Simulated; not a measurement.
**BaCd: one candidate structure**

Where does BaCd go from the start given, CuPt (L1_1) type (R-3m, No. 166)?

Method: DFT PBE, scalar-relativistic, plane waves, PAW.

### 1 The system as given

Symmetry: R-3m, No. 166, trigonal system. The conventional cell has a = 3.802 Å, b = 3.802 Å, c = 18.164 Å, α = 90.00°, β = 90.00°, γ = 120.00°. Ba (site symmetry -3m) is surrounded by 6 Cd at 3.74 Å and 6 Ba at 3.80 Å. Cd (site symmetry -3m) is surrounded by 6 Ba at 3.74 Å and 6 Cd at 3.80 Å.

Structure file:

```
CELL_PARAMETERS angstrom
1.90087 1.09747 6.05464
-1.90087 1.09747 6.05464
0.00000 -2.19494 6.05464
ATOMIC_POSITIONS crystal
Ba 0.00000 0.00000 0.00000
Cd 0.50000 0.50000 0.50000
```

### 2 A first look at the start

File input.yaml:

```yaml
crystal:
  lattice:
    - [1.9008743406, 1.0974703122, 6.0546367885]
    - [-1.9008743406, 1.0974703122, 6.0546367885]
    - [0.0, -2.1949406245, 6.0546367885]
  atoms:
    - { symbol: Ba, position: [0.0, 0.0, 0.0] }
    - { symbol: Cd, position: [0.5, 0.5, 0.5] }
basis:
  ecutwfc: 420
kpoints:
  mp_grid: { grid: [6, 6, 6] }
hamiltonian:
  xc: pbe
scf:
  occupations: { method: gaussian, width: 0.1 }
  lower_state_search: "off"
output:
  forces: true
  stress: true
  eigenvalues: true
```

Run with:

```bash
dft run input.yaml --threads 1 --pin off --max-ram 2560MiB --backend cpu --events-out ev --progress --plain --runs-dir out
```

Output (excerpt; [...] marks lines left out):

```text
Warning: RAYON_NUM_THREADS=1 ignored (pool sized by the plan → 1); use --threads N
[...]
Pseudopotentials: kind: paw
Pseudopotential: Ba, paw, valence charge 10, recommended cutoff 420 eV (normal), Ba.paw
Pseudopotential: Cd, paw, valence charge 20, recommended cutoff 420 eV (normal), Cd.paw
Functional definition: PBE
[...]
Crystal: 2 atoms, lattice volume = 75.785 Å³
Basis set: ecut = 420 eV, 1479 PW (Γ), FFT grids on a1−a3, a2−a3, a3, exchange–correlation on 54×54×90 points (8 copies of the dense FFT grid, shifted against one another)
Bands: 19, of which v1, the nominal top of the filled ones, is band 15 counted from 1 (14 counted from 0)
Symmetry: 12 space group operations
Space group: R-3m (ITA 166), of the structure as read, at distance tolerance 4.2e-5 Å
k-points: 32 of 216
[...]
SCF iter   1: F=—  HF=-14203.951909 eV  |F-HF|=—  |Δ(HF+E_count)|=         —  Δρ=1.36e-3  dr2=4.44e-3  ethr=1.77e-3  ⟨swp⟩=7.7  Hψ=3457  notcnv=0
[...]
SCF iter   6: F=-14203.951695 eV  HF=-14203.951695 eV  |F-HF|=3.27e-11  |Δ(HF+E_count)|=   2.84e-8  Δρ=1.16e-5  dr2=9.39e-8  ethr=3.33e-10  ⟨swp⟩=5.5  Hψ=3260  notcnv=0
[...]
SCF converged after 6 iterations
Free energy (F): -14203.951695 eV
[...]
E sigma→0 (E₀):  -14203.943819 eV
Entropy (-TS):   -0.015751 eV (-7.875 meV/atom)
Fermi energy:    8.882863 eV
[...]
--- Forces (eV/Å), atoms counted from 1 ---
  atom   1  Ba     0.00000000     0.00000000    -0.00000000
  atom   2  Cd     0.00000000     0.00000000     0.00000000
[...]
--- Stress (GPa, compression-positive) ---
        2.966266       0.000000      -0.000000
       -0.000000       2.966266       0.000000
        0.000000       0.000000      -2.220694
  P = ⅓ Tr σ = 1.2373 GPa (12.373 kbar)
--- Band table (eV; the first three rows and the last of 32) ---
  k-point 0: bands = ["-93.6469", "-54.6972", "-54.6972", "-54.6912", "-19.5689", "-4.8151", "-4.1030", "-4.1030", "0.3939", "0.4609", "0.4609", "0.5518", "0.5518", "3.7185", "8.2429", "9.6270", "11.3995", "11.3995", "13.8027"]
[...]
```

It took 3.1 s on 1 thread of Arm Neoverse V1, shared host; peak memory 0.35 GiB.

From the probe: pressure 1.2 GPa, largest force 0.00 eV/Å, gap on this mesh none (metal). The gap decides the next run's mesh: 18×18×18 points.

### 3 Relaxing cell and atoms

input.yaml: that of step 2 with these lines changed.

```diff
@@ -11,3 +11,3 @@
 kpoints:
-  mp_grid: { grid: [6, 6, 6] }
+  mp_grid: { grid: [18, 18, 18] }
 hamiltonian:
@@ -16,3 +16,2 @@
   occupations: { method: gaussian, width: 0.1 }
-  lower_state_search: "off"
 output:
@@ -21 +20,6 @@
   eigenvalues: true
+relax:
+  adjacent_minimum: "off"
+  f_tol: 0.01
+  max_steps: 80
+  cell: { stress_tol: 0.05 }
```

Run with:

```bash
dft run input.yaml --threads 1 --pin off --max-ram 2560MiB --backend cpu --events-out ev --progress --plain --runs-dir out
```

Output:

```text
Warning: RAYON_NUM_THREADS=1 ignored (pool sized by the plan → 1); use --threads N
basis.fft_grid_basis auto: the FFT boxes are laid along the combinations [[1, 0, -1], [0, 1, -1], [0, 0, 1]] of the cell's own vectors, 3.802, 3.802 and 6.440 Å long. The dense box has 27×27×45 points. Along the cell's own vectors, as sized, it would have 45×45×45, 2.78 times as many. Of the 12 symmetry operations that the crystal satisfies within crystal.symmetry.tolerance (time reversal apart; of a slab, those that keep its plane) the dense box along the cell's own vectors carries 12, and the one as laid loses 8 of those. basis.fft_grid_basis: typed keeps the cell's own vectors: state it where this run's energies or levels are differenced outside the engine with another run's, or held beside a run that keeps those vectors.
Engine: dft, aarch64-unknown-linux-gnu
[... 4 set-up lines as earlier in the session ...]
  parameter kappa = 0.804
  parameter beta = 0.06672455060314922
  exchange = pbe_x(kappa = kappa, mu = beta*pi^2/3)
  correlation = pbe_c(beta = beta)
Crystal: 2 atoms, lattice volume = 75.785 Å³
Basis set: ecut = 420 eV, 1479 PW (Γ), FFT grids on a1−a3, a2−a3, a3, exchange–correlation on 54×54×90 points (8 copies of the dense FFT grid, shifted against one another)
Bands: 19, of which v1, the nominal top of the filled ones, is band 15 counted from 1 (14 counted from 0)
[... 2 set-up lines as earlier in the session ...]
k-points: 580 of 5832
Non-local potential: Ba, projectors of the file, l = 0: 3, l = 1: 2, l = 2: 2, l = 3: 2
Non-local potential: Cd, projectors of the file, l = 0: 3, l = 1: 2, l = 2: 2, l = 3: 1
PAW form: soft (Blöchl's): semilocal exchange-correlation on the pseudo side does not see the compensation charge
PAW one-centre angular grid: Ba, 194 points (default); XC on 64 Gauss nodes
PAW one-centre angular grid: Cd, 590 points (default); XC on 64 Gauss nodes
Initial density: superposition of atomic densities (neutral atoms: chi_scale 0, normalization atom), corrected by the library's trained network
Initial wavefunctions: pseudopotential atomic-orbital guess
Functional: x = pbe(κ = 0.804, μ = 0.2195149727645171), c = pbe(β = 0.06672455060314922)
SCF iter   1: F=—  HF=-14203.979599 eV  |F-HF|=—  |Δ(HF+E_count)|=         —  Δρ=1.32e-3  dr2=4.85e-3  ethr=1.77e-3  ⟨swp⟩=7.6  Hψ=62780  notcnv=0
preconditioner: auto → Kerker (q_TF=auto, 2.338 Å⁻¹)  [metal: Δε(μ)=0.000 eV  Ē_g=10.666 eV  σ=0.100 eV  W_gap=0.00  n_scr=16 (ndim 8)  ℏωp=19.1 eV  f_vac=0.000  D(μ)=2.42/eV (n_scr^D=22)]
SCF iter   2: F=—  HF=-14203.979169 eV  |F-HF|=—  |Δ(HF+E_count)|=   4.29e-4  Δρ=8.49e-4  dr2=1.67e-3  ethr=1.62e-5  ⟨swp⟩=2.5  Hψ=20374  notcnv=0
SCF iter   3: F=—  HF=-14203.979160 eV  |F-HF|=—  |Δ(HF+E_count)|=   9.86e-6  Δρ=2.79e-4  dr2=1.17e-4  ethr=5.57e-6  ⟨swp⟩=2.0  Hψ=13093  notcnv=0
SCF iter   4: F=—  HF=-14203.979169 eV  |F-HF|=—  |Δ(HF+E_count)|=   9.45e-6  Δρ=1.15e-4  dr2=1.07e-5  ethr=3.91e-7  ⟨swp⟩=2.1  Hψ=19616  notcnv=0
SCF iter   5: F=—  HF=-14203.979166 eV  |F-HF|=—  |Δ(HF+E_count)|=   3.08e-6  Δρ=2.99e-5  dr2=1.76e-6  ethr=3.58e-8  ⟨swp⟩=2.0  Hψ=18354  notcnv=0
SCF iter   6: F=-14203.979166 eV  HF=-14203.979166 eV  |F-HF|=6.47e-9  |Δ(HF+E_count)|=   1.66e-8  Δρ=1.15e-5  dr2=7.63e-8  ethr=3.33e-10  ⟨swp⟩=5.6  Hψ=59904  notcnv=0
the search or the solves at the SCF's close seem to have found levels that the self-consistency loop had missed (the run counts 1). By its estimate they hold under 1e-12 electrons; where the run keeps them, the occupations were computed again with them
SCF 1 converged in 6 iterations: F = -14203.979166 eV  dr2 = 7.63e-8
relax step   1: F+E_penalty+E_count = -14203.97916587 eV  Δ(F+E_penalty+E_count) = +0.000e0 eV  max|allowed force component| = 5.469e-29 eV/Å  Δτ_max = 0.0000 Å  P = +0.928 GPa  Ω = 75.785 Å³  (6 SCF iters, dr2 threshold 1.00e-7 eV, accepted)
Crystal: 2 atoms, lattice volume = 77.561 Å³
Basis set: ecut = 420 eV, 1519 PW (Γ), FFT grids on a1−a3, a2−a3, a3, exchange–correlation on 54×54×90 points (8 copies of the dense FFT grid, shifted against one another)
Initial density: handed on by an earlier stage of this run
Initial wavefunctions: those handed on with the density
iter 1 solved again at ethr=1.77e-4 eV; its pass at ethr=3.10e-3 eV (dr2=5.31e-2 eV) is discarded
SCF iter   1: F=—  HF=-14204.083974 eV  |F-HF|=—  |Δ(HF+E_count)|=         —  Δρ=3.56e-3  dr2=5.39e-2  ethr=1.77e-4  ⟨swp⟩=2.0  Hψ=87155  notcnv=0
preconditioner: auto → Kerker (q_TF=auto, 2.329 Å⁻¹)  [metal: Δε(μ)=0.005 eV  Ē_g=10.687 eV  σ=0.100 eV  W_gap=0.03  n_scr=16 (ndim 8)  ℏωp=18.9 eV  f_vac=0.000  D(μ)=2.65/eV (n_scr^D=22)]
SCF iter   2: F=—  HF=-14204.077345 eV  |F-HF|=—  |Δ(HF+E_count)|=   6.63e-3  Δρ=2.25e-3  dr2=2.20e-2  ethr=1.77e-4  ⟨swp⟩=1.4  Hψ=11595  notcnv=0
SCF iter   3: F=—  HF=-14204.072936 eV  |F-HF|=—  |Δ(HF+E_count)|=   4.41e-3  Δρ=2.48e-4  dr2=4.87e-5  ethr=7.33e-5  ⟨swp⟩=2.0  Hψ=16571  notcnv=0
SCF iter   4: F=—  HF=-14204.072872 eV  |F-HF|=—  |Δ(HF+E_count)|=   6.41e-5  Δρ=1.19e-4  dr2=1.45e-5  ethr=1.62e-7  ⟨swp⟩=3.0  Hψ=23119  notcnv=0
SCF iter   5: F=—  HF=-14204.072875 eV  |F-HF|=—  |Δ(HF+E_count)|=   2.33e-6  Δρ=4.93e-5  dr2=2.24e-6  ethr=4.84e-8  ⟨swp⟩=2.4  Hψ=19703  notcnv=0
SCF iter   6: F=—  HF=-14204.072875 eV  |F-HF|=—  |Δ(HF+E_count)|=   6.22e-8  Δρ=1.37e-5  dr2=2.01e-7  ethr=7.47e-9  ⟨swp⟩=2.6  Hψ=20146  notcnv=0
SCF iter   7: F=-14204.072875 eV  HF=-14204.072875 eV  |F-HF|=4.93e-10  |Δ(HF+E_count)|=   8.57e-8  Δρ=3.89e-6  dr2=1.96e-8  ethr=6.67e-10  ⟨swp⟩=8.2  Hψ=66352  notcnv=0
SCF 2 converged in 7 iterations: F = -14204.072875 eV  dr2 = 1.96e-8
relax step   2: F+E_penalty+E_count = -14204.07287476 eV  Δ(F+E_penalty+E_count) = -9.371e-2 eV  max|allowed force component| = 1.709e-29 eV/Å  Δτ_max = 0.0000 Å  P = +0.850 GPa  Ω = 77.561 Å³  energy of the carried Pulay correction = -2.083e-4 eV  (7 SCF iters, dr2 threshold 2.00e-7 eV, accepted)
Crystal: 2 atoms, lattice volume = 81.047 Å³
Basis set: ecut = 420 eV, 1555 PW (Γ), FFT grids on a1−a3, a2−a3, a3, exchange–correlation on 54×54×90 points (8 copies of the dense FFT grid, shifted against one another)
iter 1 solved again at ethr=3.29e-4 eV; its pass at ethr=3.10e-3 eV (dr2=9.87e-2 eV) is discarded
SCF iter   1: F=—  HF=-14204.201541 eV  |F-HF|=—  |Δ(HF+E_count)|=         —  Δρ=4.86e-3  dr2=9.97e-2  ethr=3.29e-4  ⟨swp⟩=2.1  Hψ=99506  notcnv=0
preconditioner: auto → Kerker (q_TF=auto, 2.312 Å⁻¹)  [metal: Δε(μ)=0.000 eV  Ē_g=10.679 eV  σ=0.100 eV  W_gap=0.00  n_scr=16 (ndim 8)  ℏωp=18.4 eV  f_vac=0.000  D(μ)=2.55/eV (n_scr^D=22)]
SCF iter   2: F=—  HF=-14204.188334 eV  |F-HF|=—  |Δ(HF+E_count)|=   1.32e-2  Δρ=3.24e-3  dr2=4.64e-2  ethr=3.29e-4  ⟨swp⟩=1.3  Hψ=11962  notcnv=0
SCF iter   3: F=—  HF=-14204.178041 eV  |F-HF|=—  |Δ(HF+E_count)|=   1.03e-2  Δρ=4.82e-4  dr2=2.02e-4  ethr=1.55e-4  ⟨swp⟩=2.3  Hψ=19701  notcnv=0
SCF iter   4: F=—  HF=-14204.178042 eV  |F-HF|=—  |Δ(HF+E_count)|=   1.66e-6  Δρ=1.54e-4  dr2=7.16e-5  ethr=6.73e-7  ⟨swp⟩=3.4  Hψ=26597  notcnv=0
SCF iter   5: F=—  HF=-14204.178053 eV  |F-HF|=—  |Δ(HF+E_count)|=   1.08e-5  Δρ=5.39e-5  dr2=8.94e-6  ethr=2.39e-7  ⟨swp⟩=1.8  Hψ=13975  notcnv=0
SCF iter   6: F=—  HF=-14204.178053 eV  |F-HF|=—  |Δ(HF+E_count)|=   1.81e-7  Δρ=1.45e-5  dr2=2.26e-7  ethr=2.98e-8  ⟨swp⟩=2.0  Hψ=18871  notcnv=0
SCF iter   7: F=-14204.178054 eV  HF=-14204.178054 eV  |F-HF|=5.05e-9  |Δ(HF+E_count)|=   1.14e-7  Δρ=3.88e-6  dr2=1.88e-8  ethr=6.67e-10  ⟨swp⟩=9.7  Hψ=79331  notcnv=0
SCF 3 converged in 7 iterations: F = -14204.178054 eV  dr2 = 1.88e-8
relax step   3: F+E_penalty+E_count = -14204.17805352 eV  Δ(F+E_penalty+E_count) = -1.052e-1 eV  max|allowed force component| = 3.219e-28 eV/Å  Δτ_max = 0.0000 Å  P = +0.572 GPa  Ω = 81.047 Å³  energy of the carried Pulay correction = -6.065e-4 eV  (7 SCF iters, dr2 threshold 2.00e-7 eV, accepted)
[... from here on, the SCF cycles and remarks between the steps are left out ...]
relax step   4: F+E_penalty+E_count = -14204.23388740 eV  Δ(F+E_penalty+E_count) = -5.583e-2 eV  max|allowed force component| = 3.363e-28 eV/Å  Δτ_max = 0.0000 Å  P = +0.207 GPa  Ω = 84.346 Å³  energy of the carried Pulay correction = -9.667e-4 eV  (7 SCF iters, dr2 threshold 2.00e-7 eV, accepted)
relax step   5: F+E_penalty+E_count = -14204.24367784 eV  Δ(F+E_penalty+E_count) = -9.790e-3 eV  max|allowed force component| = 3.997e-29 eV/Å  Δτ_max = 0.0000 Å  P = -0.079 GPa  Ω = 86.038 Å³  energy of the carried Pulay correction = -1.143e-3 eV  (7 SCF iters, dr2 threshold 2.00e-7 eV, accepted)
relax step   6: F+E_penalty+E_count = -14204.24402456 eV  Δ(F+E_penalty+E_count) = -3.467e-4 eV  max|allowed force component| = 7.152e-29 eV/Å  Δτ_max = 0.0000 Å  P = +0.023 GPa  Ω = 85.601 Å³  energy of the carried Pulay correction = -1.097e-3 eV  (6 SCF iters, dr2 threshold 4.00e-8 eV, accepted)
relax step   7: F+E_penalty+E_count = -14204.25804704 eV  Δ(F+E_penalty+E_count) = -1.402e-2 eV  max|allowed force component| = 7.573e-29 eV/Å  Δτ_max = 0.0000 Å  P = +0.375 GPa  Ω = 85.601 Å³  stress off target by 5.47e-1 GPa  SCF on the basis re-selected at this cell (its energy is not comparable with the rows above)  (7 SCF iters)
relax step   8: F+E_penalty+E_count = -14204.26564447 eV  Δ(F+E_penalty+E_count) = -7.597e-3 eV  max|allowed force component| = 8.730e-29 eV/Å  Δτ_max = 0.0000 Å  P = +0.217 GPa  Ω = 87.218 Å³  energy of the carried Pulay correction = -1.656e-4 eV  (6 SCF iters, dr2 threshold 2.00e-7 eV, accepted)
relax step   9: F+E_penalty+E_count = -14204.27091656 eV  Δ(F+E_penalty+E_count) = -5.272e-3 eV  max|allowed force component| = 7.629e-30 eV/Å  Δτ_max = 0.0000 Å  P = +0.030 GPa  Ω = 89.532 Å³  energy of the carried Pulay correction = -4.035e-4 eV  (6 SCF iters, dr2 threshold 2.00e-7 eV, accepted)
relax step  10: F+E_penalty+E_count = -14204.27140389 eV  Δ(F+E_penalty+E_count) = -4.873e-4 eV  max|allowed force component| = 3.997e-29 eV/Å  Δτ_max = 0.0000 Å  P = +0.012 GPa  Ω = 90.085 Å³  energy of the carried Pulay correction = -4.593e-4 eV  (6 SCF iters, dr2 threshold 1.04e-8 eV, accepted)
relax step  11: F+E_penalty+E_count = -14204.27147372 eV  Δ(F+E_penalty+E_count) = -6.983e-5 eV  max|allowed force component| = 6.889e-29 eV/Å  Δτ_max = 0.0000 Å  P = +0.001 GPa  Ω = 90.413 Å³  energy of the carried Pulay correction = -4.924e-4 eV  (9 SCF iters, accepted)
Basis set: ecut = 420 eV, 1763 PW (Γ), FFT grids on a1−a3, a2−a3, a3, exchange–correlation on 64×64×80 points (8 copies of the dense FFT grid, shifted against one another)
iter 1 solved again at ethr=3.54e-8 eV; its pass at ethr=3.10e-3 eV (dr2=1.06e-5 eV) is discarded
SCF iter   1: F=—  HF=-14204.271834 eV  |F-HF|=—  |Δ(HF+E_count)|=         —  Δρ=9.49e-5  dr2=1.29e-6  ethr=3.54e-8  ⟨swp⟩=4.3  Hψ=100623  notcnv=0
preconditioner: auto → Kerker (q_TF=auto, 2.270 Å⁻¹)  [metal: Δε(μ)=0.009 eV  Ē_g=10.646 eV  σ=0.100 eV  W_gap=0.05  n_scr=14 (ndim 8)  ℏωp=17.5 eV  f_vac=0.000  D(μ)=2.58/eV (n_scr^D=14)]
SCF iter   2: F=—  HF=-14204.271839 eV  |F-HF|=—  |Δ(HF+E_count)|=   4.89e-6  Δρ=4.81e-5  dr2=3.28e-7  ethr=4.30e-9  ⟨swp⟩=2.6  Hψ=19238  notcnv=0
SCF iter   3: F=—  HF=-14204.271840 eV  |F-HF|=—  |Δ(HF+E_count)|=   7.50e-7  Δρ=5.97e-6  dr2=6.79e-9  ethr=1.09e-9  ⟨swp⟩=2.3  Hψ=16544  notcnv=0
SCF iter   4: F=—  HF=-14204.271840 eV  |F-HF|=—  |Δ(HF+E_count)|=   9.13e-9  Δρ=6.77e-7  dr2=1.14e-10  ethr=2.26e-11  ⟨swp⟩=2.0  Hψ=19722  notcnv=0
SCF iter   5: F=-14204.271840 eV  HF=-14204.271840 eV  |F-HF|=5.46e-12  |Δ(HF+E_count)|=  2.84e-10  Δρ=5.29e-8  dr2=3.60e-12  ethr=1.00e-12  ⟨swp⟩=7.3  Hψ=61407  notcnv=0
SCF 12 converged in 5 iterations: F = -14204.271840 eV  dr2 = 3.60e-12
relax step  12: F+E_penalty+E_count = -14204.27183975 eV  Δ(F+E_penalty+E_count) = -3.660e-4 eV  max|allowed force component| = 3.471e-29 eV/Å  Δτ_max = 0.0000 Å  P = -0.002 GPa  Ω = 90.413 Å³  stress off target by 7.33e-3 GPa  SCF on the basis re-selected at this cell (its energy is not comparable with the rows above)  (5 SCF iters)
basis re-selected at this cell: Δ(F+E_penalty+E_count) = -3.660e-4 eV, ΔP = -0.003 GPa vs the last step (what re-selecting the basis moved, of the pressure what is left beyond the Pulay correction that the steps carried, after the strain that the cell walked since its last selection, with what the two solves' SCF thresholds leave and, on support functions, any second-order correction that the steps lacked; it is no measure of the basis error at this ecutwfc). The dense FFT grid was sized anew with the basis: this SCF ran on 32×32×40 points, the steps before it on 30×30×40, so part of this shift can come from that change (see relax.cell in the input reference). This SCF's stress stands 7.33e-3 GPa from its target on what of the cell is left free (relax.cell.stress_tol is 5.00e-2 GPa) and its largest allowed force component is 3.47e-29 eV/Å (relax.f_tol is 1.00e-2 eV/Å): within both
SCF converged after 5 iterations
Free energy (F): -14204.271840 eV
Harris-Foulkes:  -14204.271840 eV  (|F-HF|=5.46e-12)
Internal energy: -14204.258948 eV  (E = F + TS)
E sigma→0 (E₀):  -14204.265394 eV
Entropy (-TS):   -0.012892 eV (-6.446 meV/atom)
Fermi energy:    7.211534 eV
--- Per-component energies (eV) ---
  E_band       = -608.520332
  E_kinetic    = 672.062842
  E_local      = -4663.136568  (includes V_loc(G=0)·N_el)
  E_nonlocal   = 88.047965
  E_hartree    = 2112.067533
  E_xc         = -343.687467
  E_vxc        = -355.674629  (∫ρ·V_xc dr)
  E_paw        = -9307.557310  (= ΣΔE_a)
  E_vpaw       = -573.955038  (= ΣTr[D̂ρ^β])
  E_aug_tail   = 0.000012  (compensation charges beyond the density's cutoff)
  E_ewald      = -2762.055954
  E_smearing   = -0.012892  (= −TS)
  E_closure    = -0.000000  (closes the sum)
  Σ components = -14204.271840   (vs F -14204.271840, Δ=0.00e0)
--- Forces (eV/Å), atoms counted from 1 ---
  atom   1  Ba     0.00000000     0.00000000     0.00000000
  atom   2  Cd     0.00000000     0.00000000    -0.00000000
  max |Σ_I F_I| component: 6.52e-29 eV/Å
--- Stress (GPa, compression-positive) ---
        0.000889      -0.000000       0.000000
       -0.000000       0.000889       0.000000
        0.000000       0.000000      -0.007325
  P = ⅓ Tr σ = -0.0018 GPa (-0.018 kbar)
--- Band table (eV; the first three rows and the last of 580) ---
  k-point 0: bands = ["-95.6491", "-56.6978", "-56.6923", "-56.6923", "-21.4681", "-6.6501", "-6.5432", "-6.5432", "-1.5471", "-1.5471", "-1.5308", "-1.4887", "-1.4887", "2.4094", "7.9471", "9.2341", "9.3058", "9.3058", "10.3335"]
  k-point 1: bands = ["-95.6491", "-56.6978", "-56.6923", "-56.6923", "-21.4676", "-6.6501", "-6.5523", "-6.5454", "-1.5453", "-1.5451", "-1.5293", "-1.4887", "-1.4874", "2.4480", "7.9641", "8.9930", "9.3186", "9.3442", "10.1027"]
  k-point 2: bands = ["-95.6491", "-56.6978", "-56.6923", "-56.6923", "-21.4660", "-6.6504", "-6.5782", "-6.5517", "-1.5401", "-1.5395", "-1.5252", "-1.4888", "-1.4838", "2.5620", "7.9835", "8.6898", "9.0772", "9.4553", "9.7250"]
  k-point 579: bands = ["-95.6491", "-56.6978", "-56.6923", "-56.6923", "-21.4656", "-6.7445", "-6.5577", "-6.5577", "-1.5152", "-1.4992", "-1.4992", "-1.4798", "-1.4798", "3.7477", "5.3125", "8.4003", "8.4003", "10.2414", "10.4407"]
--- Relaxed structure (10 steps of the walk, 10 accepted, 2 SCFs on fresh bases) ---
  F+E_penalty+E_count = -14204.27183975 eV   max|allowed force component| = 3.471e-29 eV/Å   (the final SCF, on the basis selected at the relaxed cell)
  cell:  # Å, volume = 90.4129 Å³
    - [2.3189921371856137, 1.3388707346393796, 4.8533475741743075]
    - [-2.3189921371856137, 1.3388707346393796, 4.8533475741743075]
    - [2.826095724998428e-34, -2.6777414693188395, 4.853347574163251]
  atoms:
    - { symbol: Ba, position: [1.4770979216680516e-35, 1.2858072202843573e-35, -1.4747992722408577e-35] }
    - { symbol: Cd, position: [0.5000000000000001, 0.5000000000000001, 0.5] }
```

It took 13 min on 1 thread of Arm Neoverse V1, shared host; peak memory 1 GiB.

Relaxation path:

```
step  E - E(step 1) (eV/cell)  largest force component (eV/Å)  pressure (GPa)  volume (Å³)
   1                   0.0000                          0.0000            0.93        75.79
   2                  -0.0937                          0.0000            0.85        77.56
   3                  -0.1989                          0.0000            0.57        81.05
   4                  -0.2547                          0.0000            0.21        84.35
   5                  -0.2645                          0.0000           -0.08        86.04
   6                  -0.2649                          0.0000            0.02        85.60
   7                  -0.2789                          0.0000            0.37        85.60
   8                  -0.2865                          0.0000            0.22        87.22
   9                  -0.2918                          0.0000            0.03        89.53
  10                  -0.2922                          0.0000            0.01        90.09
  11                  -0.2923                          0.0000            0.00        90.41
  12                  -0.2927                          0.0000            0.00        90.41
```

Step 1 is the start. Steps 7, 12 each repeat the geometry before them on a plane-wave basis chosen anew, so the energy can jump there without any move.

Lengths and angles in the start's conventional setting:

|  | before | after | change |
| --- | --- | --- | --- |
| a (Å) | 3.802 | 4.638 | +22.0 % |
| b (Å) | 3.802 | 4.638 | +22.0 % |
| c (Å) | 18.164 | 14.560 | -19.8 % |
| volume (Å³/atom) | 37.89 | 45.21 | +19.3 % |
| shortest distance (Å) | 3.739 | 3.614 | -3.4 % |
| space group (0.01 Å) | R-3m | R-3m | same |

The run keeps the 12 symmetry operations of the start, so it could not have lowered the symmetry.

[end of part 1 of 2]
